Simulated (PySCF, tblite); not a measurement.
# C8H5OS2−: changes of charge, part 3 of 4

tblite 0.8.0 and PySCF 2.14.0. Atoms count from 0. The steps go on from the part before.

## Step 16: Single point (C₈H₅OS₂ radical): wB97X-D3(BJ)/6-31+G*

Geometry: PBE0-D3(BJ)/def2-SVP, that of another charge or spin state.

What the job is given:

```
{"job": {"kind": "sp", "xc": "wB97X", "basis": "6-31+G*", "d3": "d3bj", "grid": 1, "scf": {"diis_space": 4}}, "charge": 0, "multiplicity": 2}
S     -3.773588     0.700165     2.104998
C     -2.734918     0.251580     0.863283
C     -2.960162    -0.255718    -0.429922
C     -1.710528    -0.452110    -1.040770
C     -0.749271    -0.066804    -0.122815
C      0.672968    -0.035291    -0.149864
C      1.545611     0.370952     0.853897
C      2.909699     0.268434     0.480811
C      3.097552    -0.209024    -0.790929
S      1.577681    -0.541580    -1.556317
O     -1.369747     0.354773     1.017639
H     -3.947216    -0.446745    -0.843357
H     -1.507965    -0.832842    -2.042312
H      1.178403     0.725140     1.816499
H      3.738142     0.541654     1.138717
H      4.029516    -0.384700    -1.325024
```

Standard output:

```text
final grid: 71616 points
cycle   1  E = -1179.3978175216  dE =  2.866e+00  |g| = 4.894e-01  |ddm| = 2.985e+01
cycle   2  E = -1179.4210522840  dE = -2.323e-02  |g| = 5.337e-01  |ddm| = 4.374e+00
cycle   3  E = -1179.5583158093  dE = -1.373e-01  |g| = 5.070e-02  |ddm| = 2.422e+00
cycle   4  E = -1179.5621070847  dE = -3.791e-03  |g| = 3.748e-02  |ddm| = 4.966e-01
cycle   5  E = -1179.5638270514  dE = -1.720e-03  |g| = 1.864e-02  |ddm| = 1.500e-01
cycle   6  E = -1179.5649553755  dE = -1.128e-03  |g| = 1.172e-02  |ddm| = 1.820e-01
cycle   7  E = -1179.5655806524  dE = -6.253e-04  |g| = 7.818e-03  |ddm| = 1.572e-01
cycle   8  E = -1179.5657795434  dE = -1.989e-04  |g| = 4.377e-03  |ddm| = 6.970e-02
cycle   9  E = -1179.5658503728  dE = -7.083e-05  |g| = 2.147e-03  |ddm| = 5.586e-02
cycle  10  E = -1179.5658610249  dE = -1.065e-05  |g| = 1.438e-03  |ddm| = 1.238e-02
cycle  11  E = -1179.5658660340  dE = -5.009e-06  |g| = 8.290e-04  |ddm| = 1.106e-02
cycle  12  E = -1179.5658678956  dE = -1.862e-06  |g| = 5.319e-04  |ddm| = 7.847e-03
cycle  13  E = -1179.5658686619  dE = -7.663e-07  |g| = 3.851e-04  |ddm| = 3.105e-03
cycle  14  E = -1179.5658690126  dE = -3.507e-07  |g| = 2.787e-04  |ddm| = 1.636e-03
cycle  15  E = -1179.5658693240  dE = -3.114e-07  |g| = 2.002e-04  |ddm| = 1.885e-03
cycle  16  E = -1179.5658694806  dE = -1.567e-07  |g| = 1.364e-04  |ddm| = 1.126e-03
cycle  17  E = -1179.5658695665  dE = -8.587e-08  |g| = 9.854e-05  |ddm| = 1.042e-03
cycle  18  E = -1179.5658696000  dE = -3.352e-08  |g| = 6.531e-05  |ddm| = 6.986e-04
cycle  19  E = -1179.5658696131  dE = -1.306e-08  |g| = 4.237e-05  |ddm| = 5.976e-04
cycle  20  E = -1179.5658696195  dE = -6.439e-09  |g| = 3.118e-05  |ddm| = 3.870e-04
converged SCF energy = -1179.5658696195
```

Wall time 79 s (1 thread of Intel Xeon at 2.70GHz, shared host); peak memory 0.98 GiB.

## Step 17: Single point (C8H5OS2−): wB97X-D3(BJ)/6-31+G*

Geometry: PBE0-D3(BJ)/def2-SVP, that of another charge or spin state.

What the job is given:

```
{"job": {"kind": "sp", "xc": "wB97X", "basis": "6-31+G*", "d3": "d3bj", "grid": 1, "scf": {"diis_space": 4}}, "charge": -1, "multiplicity": 1}
S     -3.751449     0.739613     2.047408
C     -2.714042     0.277275     0.849770
C     -2.944746    -0.250272    -0.444457
C     -1.707707    -0.458790    -1.044536
C     -0.748835    -0.058094    -0.111423
C      0.677286    -0.038297    -0.147480
C      1.535654     0.374970     0.859888
C      2.896086     0.263241     0.493080
C      3.061673    -0.229695    -0.779238
S      1.563789    -0.562384    -1.544139
O     -1.348471     0.378193     1.009162
H     -3.933970    -0.441242    -0.853049
H     -1.501225    -0.852471    -2.037959
H      1.169605     0.740125     1.819315
H      3.729647     0.535567     1.141066
H      3.993353    -0.414885    -1.312113
```

Standard output:

```text
final grid: 71616 points
cycle   1  E = -1179.5272212464  dE =  2.859e+00  |g| = 5.992e-01  |ddm| = 4.205e+01
cycle   2  E = -1179.5899680527  dE = -6.275e-02  |g| = 5.014e-01  |ddm| = 5.890e+00
cycle   3  E = -1179.6424830671  dE = -5.252e-02  |g| = 8.742e-02  |ddm| = 2.577e+00
cycle   4  E = -1179.6443331323  dE = -1.850e-03  |g| = 4.032e-02  |ddm| = 7.621e-01
cycle   5  E = -1179.6448066644  dE = -4.735e-04  |g| = 1.252e-02  |ddm| = 1.896e-01
cycle   6  E = -1179.6448622750  dE = -5.561e-05  |g| = 5.732e-03  |ddm| = 1.812e-01
cycle   7  E = -1179.6448795409  dE = -1.727e-05  |g| = 2.392e-03  |ddm| = 6.221e-02
cycle   8  E = -1179.6448831098  dE = -3.569e-06  |g| = 1.708e-03  |ddm| = 3.324e-02
cycle   9  E = -1179.6448848190  dE = -1.709e-06  |g| = 8.203e-04  |ddm| = 2.491e-02
cycle  10  E = -1179.6448851309  dE = -3.119e-07  |g| = 5.554e-04  |ddm| = 1.110e-02
cycle  11  E = -1179.6448852925  dE = -1.616e-07  |g| = 2.725e-04  |ddm| = 4.049e-03
cycle  12  E = -1179.6448853307  dE = -3.824e-08  |g| = 1.514e-04  |ddm| = 3.385e-03
cycle  13  E = -1179.6448853468  dE = -1.610e-08  |g| = 9.592e-05  |ddm| = 1.722e-03
cycle  14  E = -1179.6448853491  dE = -2.250e-09  |g| = 5.796e-05  |ddm| = 4.160e-04
converged SCF energy = -1179.6448853491
```

Wall time 38 s (1 thread of Intel Xeon at 2.70GHz, shared host); peak memory 0.85 GiB.

## Step 18: Single point (C₈H₅OS₂ radical, S=C1[CH]C=C(c2cccs2)O1): wB97X-D3(BJ)/6-31+G*

Geometry: PBE0-D3(BJ)/def2-SVP.

Settings changed since step 17:

```diff
@@ -1,2 +1,2 @@
-{"job": {"kind": "sp", "xc": "wB97X", "basis": "6-31+G*", "d3": "d3bj", "grid": 1, "scf": {"diis_space": 4}}, "charge": -1, "multiplicity": 1}
+{"job": {"kind": "sp", "xc": "wB97X", "basis": "6-31+G*", "d3": "d3bj", "grid": 1, "scf": {"diis_space": 4}}, "charge": 0, "multiplicity": 2}
 S     -3.751449     0.739613     2.047408
```

Standard output:

```text
final grid: 71616 points
cycle   1  E = -1179.4082454067  dE =  2.978e+00  |g| = 4.797e-01  |ddm| = 2.973e+01
cycle   2  E = -1179.4366840571  dE = -2.844e-02  |g| = 5.105e-01  |ddm| = 4.250e+00
cycle   3  E = -1179.5605579724  dE = -1.239e-01  |g| = 4.944e-02  |ddm| = 2.264e+00
cycle   4  E = -1179.5640660921  dE = -3.508e-03  |g| = 3.499e-02  |ddm| = 4.680e-01
cycle   5  E = -1179.5655775441  dE = -1.511e-03  |g| = 1.759e-02  |ddm| = 1.463e-01
cycle   6  E = -1179.5665350764  dE = -9.575e-04  |g| = 1.086e-02  |ddm| = 1.700e-01
cycle   7  E = -1179.5670549077  dE = -5.198e-04  |g| = 7.078e-03  |ddm| = 1.441e-01
cycle   8  E = -1179.5672188059  dE = -1.639e-04  |g| = 4.049e-03  |ddm| = 6.498e-02
cycle   9  E = -1179.5672747381  dE = -5.593e-05  |g| = 1.906e-03  |ddm| = 5.066e-02
cycle  10  E = -1179.5672827242  dE = -7.986e-06  |g| = 1.223e-03  |ddm| = 1.105e-02
cycle  11  E = -1179.5672859709  dE = -3.247e-06  |g| = 7.014e-04  |ddm| = 8.645e-03
cycle  12  E = -1179.5672871596  dE = -1.189e-06  |g| = 4.256e-04  |ddm| = 6.401e-03
cycle  13  E = -1179.5672875923  dE = -4.327e-07  |g| = 3.008e-04  |ddm| = 2.446e-03
cycle  14  E = -1179.5672877632  dE = -1.709e-07  |g| = 2.079e-04  |ddm| = 1.095e-03
cycle  15  E = -1179.5672879078  dE = -1.446e-07  |g| = 1.504e-04  |ddm| = 1.184e-03
cycle  16  E = -1179.5672879851  dE = -7.735e-08  |g| = 1.063e-04  |ddm| = 8.026e-04
cycle  17  E = -1179.5672880305  dE = -4.541e-08  |g| = 7.149e-05  |ddm| = 7.670e-04
cycle  18  E = -1179.5672880481  dE = -1.757e-08  |g| = 5.150e-05  |ddm| = 4.678e-04
cycle  19  E = -1179.5672880562  dE = -8.122e-09  |g| = 3.209e-05  |ddm| = 4.499e-04
converged SCF energy = -1179.5672880562
```

It took 75 s on 1 thread of Intel Xeon at 2.70GHz, shared host; peak memory 0.96 GiB.

## Step 19: Single point (C8H5OS2−): wB97X-D3(BJ)/6-31+G* in dichloromethane

Geometry: PBE0-D3(BJ)/def2-SVP.

What the job is given:

```
{"job": {"kind": "sp", "xc": "wB97X", "basis": "6-31+G*", "d3": "d3bj", "grid": 1, "solvent": "dichloromethane", "scf": {"diis_space": 4}}, "charge": -1, "multiplicity": 1}
S     -3.773588     0.700165     2.104998
C     -2.734918     0.251580     0.863283
C     -2.960162    -0.255718    -0.429922
C     -1.710528    -0.452110    -1.040770
C     -0.749271    -0.066804    -0.122815
C      0.672968    -0.035291    -0.149864
C      1.545611     0.370952     0.853897
C      2.909699     0.268434     0.480811
C      3.097552    -0.209024    -0.790929
S      1.577681    -0.541580    -1.556317
O     -1.369747     0.354773     1.017639
H     -3.947216    -0.446745    -0.843357
H     -1.507965    -0.832842    -2.042312
H      1.178403     0.725140     1.816499
H      3.738142     0.541654     1.138717
H      4.029516    -0.384700    -1.325024
```

Standard output:

```text
final grid: 71616 points
cycle   1  E = -1179.6208009949  dE =  2.643e+00  |g| = 5.881e-01  |ddm| = 4.223e+01
cycle   2  E = -1179.6758451981  dE = -5.504e-02  |g| = 4.963e-01  |ddm| = 4.063e+00
cycle   3  E = -1179.7246538038  dE = -4.881e-02  |g| = 8.117e-02  |ddm| = 1.457e+00
cycle   4  E = -1179.7262709738  dE = -1.617e-03  |g| = 3.800e-02  |ddm| = 8.648e-01
cycle   5  E = -1179.7266562045  dE = -3.852e-04  |g| = 1.071e-02  |ddm| = 2.347e-01
cycle   6  E = -1179.7266928532  dE = -3.665e-05  |g| = 4.818e-03  |ddm| = 6.163e-02
cycle   7  E = -1179.7267029032  dE = -1.005e-05  |g| = 1.724e-03  |ddm| = 6.728e-02
cycle   8  E = -1179.7267042398  dE = -1.337e-06  |g| = 1.126e-03  |ddm| = 1.054e-02
cycle   9  E = -1179.7267047941  dE = -5.543e-07  |g| = 5.206e-04  |ddm| = 1.019e-02
cycle  10  E = -1179.7267048914  dE = -9.735e-08  |g| = 3.101e-04  |ddm| = 4.222e-03
cycle  11  E = -1179.7267049412  dE = -4.982e-08  |g| = 1.385e-04  |ddm| = 3.726e-03
cycle  12  E = -1179.7267049492  dE = -8.018e-09  |g| = 7.490e-05  |ddm| = 6.390e-04
converged SCF energy = -1179.7267049492
```

It took 34 s on 1 thread of Intel Xeon at 2.70GHz, shared host; peak memory 0.95 GiB.

## Step 20: Single point (C₈H₅OS₂ radical, S=C1[CH]C=C(c2cccs2)O1): wB97X-D3(BJ)/6-31+G* in dichloromethane

Geometry: PBE0-D3(BJ)/def2-SVP.

What the job is given:

```
{"job": {"kind": "sp", "xc": "wB97X", "basis": "6-31+G*", "d3": "d3bj", "grid": 1, "solvent": "dichloromethane", "scf": {"diis_space": 4}}, "charge": 0, "multiplicity": 2}
S     -3.751449     0.739613     2.047408
C     -2.714042     0.277275     0.849770
C     -2.944746    -0.250272    -0.444457
C     -1.707707    -0.458790    -1.044536
C     -0.748835    -0.058094    -0.111423
C      0.677286    -0.038297    -0.147480
C      1.535654     0.374970     0.859888
C      2.896086     0.263241     0.493080
C      3.061673    -0.229695    -0.779238
S      1.563789    -0.562384    -1.544139
O     -1.348471     0.378193     1.009162
H     -3.933970    -0.441242    -0.853049
H     -1.501225    -0.852471    -2.037959
H      1.169605     0.740125     1.819315
H      3.729647     0.535567     1.141066
H      3.993353    -0.414885    -1.312113
```

Standard output:

```text
final grid: 71616 points
cycle   1  E = -1179.4427259313  dE =  2.944e+00  |g| = 4.577e-01  |ddm| = 2.974e+01
cycle   2  E = -1179.4919197878  dE = -4.919e-02  |g| = 4.302e-01  |ddm| = 3.083e+00
cycle   3  E = -1179.5721751704  dE = -8.026e-02  |g| = 4.772e-02  |ddm| = 1.296e+00
cycle   4  E = -1179.5747177512  dE = -2.543e-03  |g| = 3.067e-02  |ddm| = 3.686e-01
cycle   5  E = -1179.5757907965  dE = -1.073e-03  |g| = 1.461e-02  |ddm| = 1.014e-01
cycle   6  E = -1179.5764397608  dE = -6.490e-04  |g| = 9.467e-03  |ddm| = 1.155e-01
cycle   7  E = -1179.5768390493  dE = -3.993e-04  |g| = 6.542e-03  |ddm| = 8.642e-02
cycle   8  E = -1179.5770679345  dE = -2.289e-04  |g| = 4.590e-03  |ddm| = 8.566e-02
cycle   9  E = -1179.5771670065  dE = -9.907e-05  |g| = 2.276e-03  |ddm| = 7.086e-02
cycle  10  E = -1179.5771884032  dE = -2.140e-05  |g| = 1.412e-03  |ddm| = 2.851e-02
cycle  11  E = -1179.5771940688  dE = -5.666e-06  |g| = 9.783e-04  |ddm| = 1.424e-02
cycle  12  E = -1179.5771970329  dE = -2.964e-06  |g| = 4.761e-04  |ddm| = 1.862e-02
cycle  13  E = -1179.5771975001  dE = -4.672e-07  |g| = 2.986e-04  |ddm| = 3.707e-03
cycle  14  E = -1179.5771977392  dE = -2.391e-07  |g| = 2.296e-04  |ddm| = 1.600e-03
cycle  15  E = -1179.5771979536  dE = -2.144e-07  |g| = 1.575e-04  |ddm| = 1.292e-03
cycle  16  E = -1179.5771980377  dE = -8.408e-08  |g| = 9.943e-05  |ddm| = 8.823e-04
cycle  17  E = -1179.5771980865  dE = -4.882e-08  |g| = 7.167e-05  |ddm| = 6.742e-04
cycle  18  E = -1179.5771981178  dE = -3.134e-08  |g| = 4.493e-05  |ddm| = 8.394e-04
cycle  19  E = -1179.5771981257  dE = -7.840e-09  |g| = 2.748e-05  |ddm| = 5.380e-04
converged SCF energy = -1179.5771981257
```

Run time: 85 s. Hardware: 1 thread of Intel Xeon at 2.70GHz, shared host; peak memory 0.8 GiB.

## Step 21: Changes of charge: wB97X-D3(BJ)/6-31+G*

This step combines the energies above: geometries from PBE0-D3(BJ)/def2-SVP, zero-point and thermal terms from GFN2-xTB.

What the job is given:

```
{"job": {"kind": "rx", "dirs": [1], "geom": {"xc": "PBE0", "basis": "def2-SVP", "d3": "d3bj", "grid": 1}, "level": {"xc": "wB97X", "basis": "6-31+G*", "d3": "d3bj", "grid": 1, "scf": {"diis_space": 4}, "solvents": ["dichloromethane"]}}, "charge": -1, "multiplicity": 1}
S     -3.773588     0.700165     2.104998
C     -2.734918     0.251580     0.863283
C     -2.960162    -0.255718    -0.429922
C     -1.710528    -0.452110    -1.040770
C     -0.749271    -0.066804    -0.122815
C      0.672968    -0.035291    -0.149864
C      1.545611     0.370952     0.853897
C      2.909699     0.268434     0.480811
C      3.097552    -0.209024    -0.790929
S      1.577681    -0.541580    -1.556317
O     -1.369747     0.354773     1.017639
H     -3.947216    -0.446745    -0.843357
H     -1.507965    -0.832842    -2.042312
H      1.178403     0.725140     1.816499
H      3.738142     0.541654     1.138717
H      4.029516    -0.384700    -1.325024
```

Output (the driver's rows laid out field by field):

```text
ionisation and electron attachment, wB97X-D3(BJ)/6-31+G* // PBE0-D3(BJ)/def2-SVP

row 1
  change                  oxidation
  charge                  0
  multiplicity            2
  vertical_ev             2.2452
  vertical_s2             0.818
  formula                 C8H5OS2
  smiles                  S=C1[CH]C=C(c2cccs2)O1
  kept                    yes
  pieces                  1
  point_group             Cs
  adiabatic_electronic_ev 2.2066
  adiabatic_ev            2.2206
  free_energy_ev          2.203
  s2                      0.817
  bonds_moved             0 1 1.68 1.651; 4 10 1.365 1.344; 8 9 1.734 1.714; 2 3 1.405 1.391
  spin_on                 0 S 0.527; 4 C 0.285; 2 C 0.284; 6 C 0.151
  charge_moved            0 S 0.436; 2 C 0.133; 4 C 0.132; 6 C 0.083
  vertical_back_ev        2.1115
  relaxation_parent_ev    0.095
  relaxation_ion_ev       0.0386
  reorganisation_ev       0.1336
  solution                solvent dichloromethane, absolute_potential_v 4.0647, solvation_parent_kj -205.65, solvation_ion_kj -26.02
```

Run time: 5.9 min. Hardware: 1 thread of Intel Xeon at 2.70GHz, shared host; peak memory 0.8 GiB.

Energy taken up on oxidation, or given off on reduction (eV; adiabatic with zero-point energy):

```
                    change                 product  vertical  adiabatic  free energy  reorganisation  ⟨S²⟩
oxidation (multiplicity 2)  S=C1[CH]C=C(c2cccs2)O1      2.25       2.22         2.20            0.13  0.82
```

On oxidation to multiplicity 2 charge changes most on S0 (+0.44 e), C2 (+0.13 e), C4 (+0.13 e); the spin sits on S0 (0.53), C4 (0.28), C2 (0.28); the bond S0–C1 goes from 1.680 to 1.651 Å; the absolute potential is 4.06 V in dichloromethane.

## Step 22: Single point (C₈H₅OS₂−): B97-2/6-31+G*

Geometry: PBE0-D3(BJ)/def2-SVP.

Settings changed since step 21:

```diff
@@ -1,2 +1,2 @@
-{"job": {"kind": "rx", "dirs": [1], "geom": {"xc": "PBE0", "basis": "def2-SVP", "d3": "d3bj", "grid": 1}, "level": {"xc": "wB97X", "basis": "6-31+G*", "d3": "d3bj", "grid": 1, "scf": {"diis_space": 4}, "solvents": ["dichloromethane"]}}, "charge": -1, "multiplicity": 1}
+{"job": {"kind": "sp", "xc": "B97-2", "basis": "6-31+G*", "grid": 1, "scf": {"guess": "1e", "max_cycle": 100, "fallback": true}}, "charge": -1, "multiplicity": 1}
 S     -3.773588     0.700165     2.104998
```

Standard output:

```text
final grid: 71616 points
cycle   1  E = -970.2868335859  dE =  1.024e+02  |g| = 1.574e+01  |ddm| = 1.102e+04
cycle   2  E = -838.8094348903  dE =  1.315e+02  |g| = 2.007e+01  |ddm| = 1.048e+04
cycle   3  E = -1088.9637728567  dE = -2.502e+02  |g| = 1.300e+01  |ddm| = 4.325e+02
cycle   4  E = -1079.4691959567  dE =  9.495e+00  |g| = 1.196e+01  |ddm| = 1.038e+03
cycle   5  E = -1091.1190625008  dE = -1.165e+01  |g| = 1.276e+01  |ddm| = 1.148e+03
cycle   6  E = -1176.5829493829  dE = -8.546e+01  |g| = 2.684e+00  |ddm| = 5.374e+02
cycle   7  E = -1178.2461142547  dE = -1.663e+00  |g| = 1.867e+00  |ddm| = 1.927e+01
cycle   8  E = -1178.9792685528  dE = -7.332e-01  |g| = 1.250e+00  |ddm| = 1.840e+01
cycle   9  E = -1179.3662114285  dE = -3.869e-01  |g| = 3.698e-01  |ddm| = 5.736e+00
cycle  10  E = -1179.3832955283  dE = -1.708e-02  |g| = 2.260e-01  |ddm| = 2.293e+00
cycle  11  E = -1179.3977268599  dE = -1.443e-02  |g| = 4.790e-02  |ddm| = 6.966e-01
cycle  12  E = -1179.3984142138  dE = -6.874e-04  |g| = 2.292e-02  |ddm| = 4.791e-01
cycle  13  E = -1179.3985716183  dE = -1.574e-04  |g| = 8.800e-03  |ddm| = 1.394e-01
cycle  14  E = -1179.3985932626  dE = -2.164e-05  |g| = 2.836e-03  |ddm| = 4.093e-02
cycle  15  E = -1179.3985958626  dE = -2.600e-06  |g| = 9.515e-04  |ddm| = 3.724e-02
cycle  16  E = -1179.3985960940  dE = -2.314e-07  |g| = 4.665e-04  |ddm| = 7.817e-03
cycle  17  E = -1179.3985961500  dE = -5.601e-08  |g| = 1.512e-04  |ddm| = 3.193e-03
cycle  18  E = -1179.3985961558  dE = -5.721e-09  |g| = 7.825e-05  |ddm| = 1.102e-03
converged SCF energy = -1179.3985961558
```

Wall time 35 s (1 thread of Intel Xeon at 2.70GHz, shared host); peak memory 0.86 GiB.

(Part 3 of 4 ends here.)
